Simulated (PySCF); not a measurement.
# B2H7NOSi: core binding energies at several levels of theory, part 4 of 4

PySCF 2.14.0. Atoms count from 0. The steps go on from the part before.

## Step 10: Core-electron binding energies: SCAN, non-relativistic

The job: settings as JSON, then the geometry in Å.

```
{"job": {"kind": "xps", "x2c": false}, "charge": 0, "multiplicity": 1}
B     -2.740213    -0.122483    -0.044171
N     -1.414827    -0.442420    -0.401041
B     -0.223508     0.136456     0.143239
O      0.978437    -0.295879    -0.319260
Si     2.555593     0.127087     0.053809
H     -3.657726    -0.690024    -0.591116
H     -2.933315     0.715469     0.804457
H     -1.267942    -1.148086    -1.118540
H     -0.307106     0.990060     0.998157
H      3.329978    -1.130012     0.244125
H      3.126552     0.900979    -1.084570
H      2.589570     0.949239     1.298838
```

With the program's defaults for keys left out, this is: delta-SCF UKS SCAN, pcX-2 on the ionised atom, pcseg-1 elsewhere, non-relativistic.

The log of the run:

```text
ground state, core basis on atom 0 (B), 140 functions
  cycle   1  E = -473.28973093  |g| = 7.12e-01
  cycle   2  E = -473.00817437  |g| = 1.38e+00
  cycle   3  E = -473.38443555  |g| = 1.66e-01
  cycle   4  E = -473.39045717  |g| = 6.21e-02
  cycle   5  E = -473.39123280  |g| = 2.56e-02
  cycle   6  E = -473.39139730  |g| = 4.42e-03
  cycle   7  E = -473.39140217  |g| = 1.25e-03
  cycle   8  E = -473.39140200  |g| = 3.34e-04
  E(ground) = -473.43342525 Eh
hole in B 1s of atom 0
  cycle   1  E = -465.78831168  |g| = 1.15e+00
  cycle   2  E = -463.81981054  |g| = 1.80e+00
  cycle   3  E = -466.02069155  |g| = 5.01e-01
  cycle   4  E = -466.15394622  |g| = 3.01e-01
  cycle   5  E = -466.18484908  |g| = 1.47e-01
  cycle   6  E = -466.19362606  |g| = 3.68e-02
  cycle   7  E = -466.19436411  |g| = 2.83e-02
  cycle   8  E = -466.19483612  |g| = 9.04e-03
  cycle   9  E = -466.19501976  |g| = 8.38e-03
  cycle  10  E = -466.19518075  |g| = 6.37e-03
  cycle  11  E = -466.19529896  |g| = 3.19e-03
  cycle  12  E = -466.19531772  |g| = 1.48e-03
  cycle  13  E = -466.19532477  |g| = 8.38e-04
  cycle  14  E = -466.19532728  |g| = 2.23e-04
  E(ion) = -466.23724692 Eh   <S^2> = 0.8936   hole on atom = 1.000   binding energy = 195.818 eV
ground state, core basis on atom 1 (N), 140 functions
  cycle   1  E = -473.40965242  |g| = 4.40e-02
  cycle   2  E = -473.40965631  |g| = 7.32e-03
  cycle   3  E = -473.40965232  |g| = 8.06e-03
  cycle   4  E = -473.40967095  |g| = 1.01e-03
  cycle   5  E = -473.40967122  |g| = 2.95e-04
  E(ground) = -473.44856927 Eh
hole in N 1s of atom 1
  cycle   1  E = -457.83044118  |g| = 1.86e+00
  cycle   2  E = -457.26498775  |g| = 2.03e+00
  cycle   3  E = -458.46981311  |g| = 4.24e-01
  cycle   4  E = -458.47755927  |g| = 3.74e-01
  cycle   5  E = -458.53158123  |g| = 4.94e-02
  cycle   6  E = -458.53248346  |g| = 7.87e-03
  cycle   7  E = -458.53251169  |g| = 3.07e-03
  cycle   8  E = -458.53251777  |g| = 9.31e-04
  cycle   9  E = -458.53251863  |g| = 3.03e-04
  E(ion) = -458.56964064 Eh   <S^2> = 0.7645   hole on atom = 1.000   binding energy = 404.876 eV
ground state, core basis on atom 2 (B), 140 functions
  cycle   1  E = -473.39443673  |g| = 4.36e-02
  cycle   2  E = -473.39431337  |g| = 3.87e-02
  cycle   3  E = -473.39458444  |g| = 1.57e-02
  cycle   4  E = -473.39462209  |g| = 7.02e-03
  cycle   5  E = -473.39463493  |g| = 8.64e-04
  cycle   6  E = -473.39463463  |g| = 3.29e-04
  E(ground) = -473.43657386 Eh
hole in B 1s of atom 2
  cycle   1  E = -465.75539264  |g| = 1.17e+00
  cycle   2  E = -463.84577739  |g| = 1.89e+00
  cycle   3  E = -466.03017526  |g| = 4.31e-01
  cycle   4  E = -466.12761135  |g| = 2.47e-01
  cycle   5  E = -466.14178617  |g| = 1.76e-01
  cycle   6  E = -466.15513138  |g| = 5.80e-02
  cycle   7  E = -466.15639360  |g| = 1.81e-02
  cycle   8  E = -466.15655071  |g| = 4.80e-03
  cycle   9  E = -466.15657511  |g| = 2.11e-03
  cycle  10  E = -466.15658071  |g| = 1.13e-03
  cycle  11  E = -466.15658402  |g| = 4.04e-04
  E(ion) = -466.19837678 Eh   <S^2> = 0.7839   hole on atom = 1.000   binding energy = 196.961 eV
ground state, core basis on atom 3 (O), 140 functions
  cycle   1  E = -473.42980302  |g| = 8.14e-02
  cycle   2  E = -473.42721894  |g| = 1.38e-01
  cycle   3  E = -473.43054621  |g| = 1.71e-02
  cycle   4  E = -473.43059014  |g| = 4.62e-03
  cycle   5  E = -473.43059647  |g| = 1.55e-03
  cycle   6  E = -473.43059627  |g| = 2.39e-04
  E(ground) = -473.46726169 Eh
hole in O 1s of atom 3
  cycle   1  E = -452.82972684  |g| = 2.22e+00
  cycle   2  E = -452.35965243  |g| = 2.20e+00
  cycle   3  E = -453.58759394  |g| = 4.35e-01
  cycle   4  E = -453.60562110  |g| = 3.22e-01
  cycle   5  E = -453.65595749  |g| = 5.54e-02
  cycle   6  E = -453.65731740  |g| = 1.13e-02
  cycle   7  E = -453.65738299  |g| = 4.02e-03
  cycle   8  E = -453.65739224  |g| = 1.48e-03
  cycle   9  E = -453.65739431  |g| = 3.90e-04
  E(ion) = -453.69476542 Eh   <S^2> = 0.7618   hole on atom = 1.000   binding energy = 538.037 eV
ground state, core basis on atom 4 (Si), 151 functions
  cycle   1  E = -473.43895556  |g| = 1.09e-01
  cycle   2  E = -473.43316706  |g| = 2.05e-01
  cycle   3  E = -473.44100174  |g| = 1.11e-02
  cycle   4  E = -473.44102682  |g| = 4.45e-03
  cycle   5  E = -473.44102933  |g| = 1.83e-03
  cycle   6  E = -473.44102982  |g| = 3.17e-04
  E(ground) = -473.44108811 Eh
hole in Si 1s of atom 4
  cycle   1  E = -404.64938669  |g| = 4.32e+00
  cycle   2  E = -403.06732194  |g| = 2.40e+00
  cycle   3  E = -396.58739571  |g| = 2.61e+00
  cycle   4  E = -405.57128618  |g| = 4.77e-01
  cycle   5  E = -405.61800262  |g| = 4.15e-01
  cycle   6  E = -405.67998526  |g| = 1.28e-01
  cycle   7  E = -405.68887662  |g| = 3.33e-02
  cycle   8  E = -405.68923523  |g| = 2.08e-02
  cycle   9  E = -405.68941649  |g| = 7.07e-03
  cycle  10  E = -405.68944025  |g| = 1.81e-03
  cycle  11  E = -405.68944209  |g| = 3.90e-04
  E(ion) = -405.69689601 Eh   <S^2> = 0.7523   hole on atom = 1.000   binding energy = 1843.413 eV
hole in Si 2p of atom 4
  cycle   1  E = -469.14200431  |g| = 1.22e+00
  cycle   2  E = -467.39443831  |g| = 1.50e+00
  cycle   3  E = -469.01781300  |g| = 7.72e-01
  cycle   4  E = -469.40727879  |g| = 2.72e-01
  cycle   5  E = -469.43635682  |g| = 2.06e-01
  cycle   6  E = -469.45409677  |g| = 3.39e-02
  cycle   7  E = -469.45483052  |g| = 1.50e-02
  cycle   8  E = -469.45492087  |g| = 6.74e-03
  cycle   9  E = -469.45494328  |g| = 1.40e-03
  cycle  10  E = -469.45494357  |g| = 5.51e-04
  cycle  11  E = -469.45494314  |g| = 1.13e-04
  E(ion) = -469.46620613 Eh   <S^2> = 0.7515   hole on atom = 1.002   binding energy = 108.162 eV
  2p3/2 = 107.912 eV   2p1/2 = 108.530 eV
```

Run time: 32 s. Hardware: 1 thread of Arm Neoverse V1, shared host; peak memory 0.55 GiB.

Binding energies by hole, beside the orbital energy of the ground state; the difference holds orbital relaxation and, for a density functional, its self-interaction error:

```csv
hole,stands for,environment,ΔSCF (eV; 2p as the shell's mean),−ε (eV),⟨S²⟩
B1s on B0,B0,"boron bonded to N, 2 H",195.82 (doubtful),180.0,0.894
N1s on N1,N1,"nitrogen bonded to 2 B, H",404.88,385.8,0.764
B1s on B2,B2,"boron bonded to N, O, H",196.96,181.0,0.784
O1s on O3,O3,"oxygen bonded to B, Si",538.04,516.6,0.762
Si1s on Si4,Si4,"silicon bonded to O, 3 H",1843.41,1790.1,0.752
Si2p on Si4,Si4,"silicon bonded to O, 3 H",108.12,97.1,0.751
```

Doubtful: the ion did not converge, its hole moved, or its ⟨S²⟩ is well above 0.75.

With the spin-orbit splitting: Si4 2p3/2 107.91, 2p1/2 108.53 eV. The table gives each 2p level as the mean over the whole 2p shell (two parts 2p3/2, one part 2p1/2), which differs a little from the single hole in the log.

## Step 11: What came out

This closing draws on all 4 parts.

```
                                                                      quantity                    value
                                                                   point group                       C1
                                          rotational constants (main isotopes)    27.23, 1.44, 1.39 GHz
                                              N1s binding energies, SCAN/pcX-2             N1 405.09 eV
                  B1s binding energies, SCAN/pcX-2 (standing for 1 of 2 atoms)             B2 197.00 eV
                                              O1s binding energies, SCAN/pcX-2             O3 538.42 eV
                                             Si1s binding energies, SCAN/pcX-2           Si4 1847.76 eV
                                             Si2p binding energies, SCAN/pcX-2            Si4 108.08 eV
                                             B1s binding energies, B3LYP/pcX-2  B2 197.31, B0 196.18 eV
                                             N1s binding energies, B3LYP/pcX-2             N1 404.96 eV
                                             O1s binding energies, B3LYP/pcX-2             O3 538.13 eV
                                            Si1s binding energies, B3LYP/pcX-2           Si4 1846.45 eV
                                            Si2p binding energies, B3LYP/pcX-2            Si4 108.07 eV
                                              B1s binding energies, PBE0/pcX-2  B2 196.63, B0 195.50 eV
                                              N1s binding energies, PBE0/pcX-2             N1 404.51 eV
                                              O1s binding energies, PBE0/pcX-2             O3 537.66 eV
                                             Si1s binding energies, PBE0/pcX-2           Si4 1845.57 eV
                                             Si2p binding energies, PBE0/pcX-2            Si4 107.71 eV
                                               B1s binding energies, PBE/pcX-2  B2 196.09, B0 195.00 eV
                                               N1s binding energies, PBE/pcX-2             N1 404.24 eV
                                               O1s binding energies, PBE/pcX-2             O3 537.43 eV
                                              Si1s binding energies, PBE/pcX-2           Si4 1844.41 eV
                                              Si2p binding energies, PBE/pcX-2            Si4 107.38 eV
                                                N1s binding energies, HF/pcX-2             N1 404.45 eV
                    B1s binding energies, HF/pcX-2 (standing for 1 of 2 atoms)             B2 197.34 eV
                                                O1s binding energies, HF/pcX-2             O3 537.57 eV
                                               Si1s binding energies, HF/pcX-2           Si4 1848.72 eV
                                               Si2p binding energies, HF/pcX-2            Si4 107.54 eV
                                              N1s binding energies, SCAN/pcX-1             N1 405.12 eV
                  B1s binding energies, SCAN/pcX-1 (standing for 1 of 2 atoms)             B2 197.03 eV
                                              O1s binding energies, SCAN/pcX-1             O3 538.55 eV
                                             Si1s binding energies, SCAN/pcX-1           Si4 1847.88 eV
                                             Si2p binding energies, SCAN/pcX-1            Si4 108.30 eV
                                          N1s binding energies, SCAN/def2-TZVP             N1 405.57 eV
              B1s binding energies, SCAN/def2-TZVP (standing for 1 of 2 atoms)             B2 197.31 eV
                                          O1s binding energies, SCAN/def2-TZVP             O3 539.10 eV
                                         Si1s binding energies, SCAN/def2-TZVP           Si4 1851.63 eV
                                         Si2p binding energies, SCAN/def2-TZVP            Si4 108.35 eV
                            N1s binding energies, SCAN/pcX-2, non-relativistic             N1 404.88 eV
B1s binding energies, SCAN/pcX-2, non-relativistic (standing for 1 of 2 atoms)             B2 196.96 eV
                            O1s binding energies, SCAN/pcX-2, non-relativistic             O3 538.04 eV
                           Si1s binding energies, SCAN/pcX-2, non-relativistic           Si4 1843.41 eV
                           Si2p binding energies, SCAN/pcX-2, non-relativistic            Si4 108.12 eV
```

Single values in the summary come from the first sound run of each kind (SCAN/pcX-2), which need not be the best level. The start of the PBE0/def2-SVP relaxation was shaken at random by about 0.01 Å, so part of the energy gained, and of the first lengths quoted, undoes that. The optimisation took 15 steps and gained 0.404 eV; among the close pairs (by a distance rule), O3–Si4 changed most, from 1.569 to 1.675 Å. At B3LYP/pcX-2: The B1s levels kept as sound span 1.13 eV, from B0 (boron bonded to N, 2 H) up to B2 (boron bonded to N, O, H). At PBE0/pcX-2: The B1s levels kept as sound span 1.12 eV, from B0 (boron bonded to N, 2 H) up to B2 (boron bonded to N, O, H). At PBE/pcX-2: B2 (boron bonded to N, O, H) binds its B1s electron 1.09 eV more tightly than B0 (boron bonded to N, 2 H).
